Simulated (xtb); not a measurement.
# C3H7AsS (SMILES CC(=S)C[AsH2]) at GFN2-xTB

Aim: the vertical ionisation energy of C3H7AsS at GFN2-xTB, from 2 runs. 

The calculation is run with xtb 6.7.1.

16 further runs of the same task are left out: 16 set aside as unsound or not needed.

**1. The molecule**

The species is C3H7AsS (12 atoms), meant as a singlet with charge 0. As SMILES, `CC(=S)C[AsH2]`. The shape comes from GFN2-xTB, which is rough for such elements, and wasn't checked as a minimum. This is one conformer, not always the lowest.

Bond lengths: C1–C2 1.490 Å, C2–S3 1.630 Å, C2–C4 1.470 Å, C4–As5 2.023 Å, C1–H6 1.092 Å, C1–H7 1.087 Å, C1–H8 1.095 Å, C4–H9 1.090 Å, C4–H10 1.094 Å, As5–H11 1.495 Å, As5–H12 1.502 Å. Some angles: C1–C2–S3 121.5°, C1–C2–C4 116.8°, S3–C2–C4 121.6°, C2–C4–As5 108.6°, C2–C1–H6 109.8°, C2–C1–H7 111.0°, C2–C1–H8 109.7°, C2–C4–H9 111.6°, C2–C4–H10 111.6°, As5–C4–H9 108.4°.

**2. Energy and gradient at GFN2-xTB**

File .CHRG:

```
0
```

File .UHF:

```
0
```

File start.xyz:

```xyz
12

C     -1.19797000     0.19695000     1.27118000
C      0.17491000    -0.19990000     0.84998000
S      1.00918000    -1.35478000     1.64142000
C      0.71883000     0.46050000    -0.34517000
As    -0.05600000    -0.43251000    -1.98636000
H     -1.18577000     1.21765000     1.65770000
H     -1.57441000    -0.46711000     2.04503000
H     -1.87043000     0.17692000     0.40695000
H      1.80496000     0.37857000    -0.38937000
H      0.41459000     1.51006000    -0.39816000
H      0.78948000    -1.65873000    -1.85523000
H      0.97263000     0.17238000    -2.89797000
```

The run is started by

```console
$ xtb start.xyz --gfn 2 --grad > xtb.out
```

The program printed, shortened:

```text
* xtb version 6.7.1
[...]
          :  # basis functions                  39          :
[...]
          :  # electrons                        30          :
[...]
          :  Hamiltonian                  GFN2-xTB          :
[...]
          :  net charge                          0          :
          :  unpaired electrons                  0          :
[...]
   *** convergence criteria satisfied after 13 iterations ***
[...]
         ::                     SUMMARY                     ::
         :::::::::::::::::::::::::::::::::::::::::::::::::::::
         :: total energy             -15.574293675558 Eh    ::
         :: gradient norm              0.000811914663 Eh/a0 ::
         :: HOMO-LUMO gap              1.629377500206 eV    ::
         ::.................................................::
         :: SCC energy               -15.736708444752 Eh    ::
         :: -> isotropic ES            0.008565587227 Eh    ::
         :: -> anisotropic ES         -0.000241311431 Eh    ::
         :: -> anisotropic XC          0.008624831198 Eh    ::
         :: -> dispersion             -0.008936039793 Eh    ::
         :: repulsion energy           0.162414769194 Eh    ::
         :: add. restraining           0.000000000000 Eh    ::
         :: total charge               0.000000000000 e     ::
         :::::::::::::::::::::::::::::::::::::::::::::::::::::
[...]
        15        2.0000           -0.3511804              -9.5561 (HOMO)
        16                         -0.2913019              -7.9267 (LUMO)
[...]
     #   Z          covCN         q      C6AA      α(0)
     1   6 C        3.803    -0.113    22.665     6.778
     2   6 C        3.014     0.100    25.764     8.326
     3  16 S        1.084    -0.295   151.869    20.841
     4   6 C        3.800    -0.094    22.303     6.724
     5  33 As       2.940     0.114   210.955    26.617
     6   1 H        0.924     0.065     2.137     2.286
     7   1 H        0.925     0.068     2.102     2.267
     8   1 H        0.924     0.067     2.119     2.277
     9   1 H        0.925     0.066     2.127     2.281
    10   1 H        0.925     0.052     2.293     2.368
    11   1 H        0.972    -0.012     3.260     2.822
    12   1 H        0.972    -0.018     3.387     2.876
[...]
     #   Z sym  total        # sym  WBO       # sym  WBO       # sym  WBO
 ---------------------------------------------------------------------------
     1   6 C    3.995 --     2 C    1.051     7 H    0.982     6 H    0.953
                             8 H    0.944
     2   6 C    3.964 --     3 S    1.749     4 C    1.101     1 C    1.051
     3  16 S    1.976 --     2 C    1.749
     4   6 C    3.990 --     2 C    1.101     9 H    0.954    10 H    0.941
                             5 As   0.934
     5  33 As   3.120 --    11 H    0.988    12 H    0.986     4 C    0.934
     6   1 H    0.996 --     1 C    0.953
     7   1 H    0.995 --     1 C    0.982
     8   1 H    0.996 --     1 C    0.944
     9   1 H    0.996 --     4 C    0.954
    10   1 H    0.997 --     4 C    0.941
    11   1 H    1.000 --     5 As   0.988
[...]
molecular dipole:
                 x           y           z       tot (Debye)
 q only:       -0.784       0.840      -0.818
   full:       -0.477       1.084      -0.642       3.424
molecular quadrupole (traceless):
[...]
          | TOTAL ENERGY              -15.574293675558 Eh   |
          | GRADIENT NORM               0.000811914663 Eh/α |
          | HOMO-LUMO GAP               1.629377500206 eV   |
           -------------------------------------------------
[...]
```

Standard error:

```text
normal termination of xtb
```

Wall time 0.044 s (1 thread of Intel Xeon Platinum 8488C (Sapphire Rapids), shared host).

**3. The doublet cation at the same level**

File struc.tmol:

```
$coord
     -2.263835205518      0.372181560245      2.402182055102  c
      0.330531996458     -0.377756252313      1.606229411409  c
      1.907073810450     -2.560163159121      3.101834255483  s
      1.358391830165      0.870218880390     -0.652276766437  c
     -0.105824662979     -0.817325446162     -3.753676384912  as
     -2.240780546797      2.301025015651      3.132598996792  h
     -2.975203707872     -0.882709970074      3.864546616643  h
     -3.534600435284      0.334330345969      0.769024046416  h
      3.410880065905      0.715393619000     -0.735802661146  h
      0.783461554009      2.853599831752     -0.752413353781  h
      1.491900980870     -3.134545414701     -3.505876598189  h
      1.838004320595      0.325750989363     -5.476369617382  h
$end
```

The run is started by

```console
$ xtb struc.tmol --grad --chrg 1 --uhf 1 --gfn 2 -P 1 | tee struc.out
```

The program printed, shortened:

```text
* xtb version 6.7.1
[...]
          :  # basis functions                  39          :
[...]
          :  # electrons                        29          :
[...]
          :  Hamiltonian                  GFN2-xTB          :
[...]
          :  net charge                          1          :
          :  unpaired electrons                  1          :
[...]
   *** convergence criteria satisfied after 16 iterations ***
[...]
         ::                     SUMMARY                     ::
         :::::::::::::::::::::::::::::::::::::::::::::::::::::
         :: total energy             -15.100321410375 Eh    ::
         :: gradient norm              0.025305377348 Eh/a0 ::
         :: HOMO-LUMO gap              2.505814356946 eV    ::
         ::.................................................::
         :: SCC energy               -15.262736179565 Eh    ::
         :: -> isotropic ES            0.086230539165 Eh    ::
         :: -> anisotropic ES         -0.006832773728 Eh    ::
         :: -> anisotropic XC          0.007834427151 Eh    ::
         :: -> dispersion             -0.007985299133 Eh    ::
         :: repulsion energy           0.162414769190 Eh    ::
         :: add. restraining           0.000000000000 Eh    ::
         :: total charge               1.000000000005 e     ::
         :::::::::::::::::::::::::::::::::::::::::::::::::::::
[...]
        15        1.1891           -0.5832360             -15.8707 (HOMO)
        16                         -0.4911490             -13.3648 (LUMO)
[...]
molecular dipole:
                 x           y           z       tot (Debye)
 q only:        0.189      -0.405       0.074
   full:        0.488      -0.332       0.192       1.577
molecular quadrupole (traceless):
[...]
          | TOTAL ENERGY              -15.100321410375 Eh   |
          | GRADIENT NORM               0.025305377348 Eh/α |
          | HOMO-LUMO GAP               2.505814356946 eV   |
           -------------------------------------------------
[...]
```

Standard error:

```text
normal termination of xtb
```

Wall time 0.044 s (1 thread of Intel Xeon Platinum 8488C (Sapphire Rapids), shared host).

**4. Summary of results**

Level: GFN2-xTB.

```
                                          quantity          value
                     singlet C3H7AsS: total energy   -15.57429 Eh
                    singlet C3H7AsS: dipole moment         3.42 D
                      singlet C3H7AsS: HOMO energy       -9.56 eV
                      singlet C3H7AsS: LUMO energy       -7.93 eV
                    singlet C3H7AsS: HOMO–LUMO gap        1.63 eV
                singlet C3H7AsS: dispersion energy  -23.46 kJ/mol
         singlet C3H7AsS: largest force on an atom     0.021 eV/Å
   singlet C3H7AsS: mean polarisability (D4 model)     86.5 bohr³
                      doublet cation: total energy   -15.10032 Eh
       doublet cation: HOMO energy (partly filled)      -15.87 eV
                       doublet cation: LUMO energy      -13.36 eV
                 doublet cation: dispersion energy  -20.97 kJ/mol
          doublet cation: largest force on an atom     0.774 eV/Å
    doublet cation: mean polarisability (D4 model)     82.4 bohr³
vertical ionisation energy (to the doublet cation)      12.897 eV
```

**Reading.** Removing an electron at fixed nuclei costs 12.90 eV (1244 kJ/mol). xTB total energies overstate such differences by several eV unless an empirical shift is taken off; none is applied here.
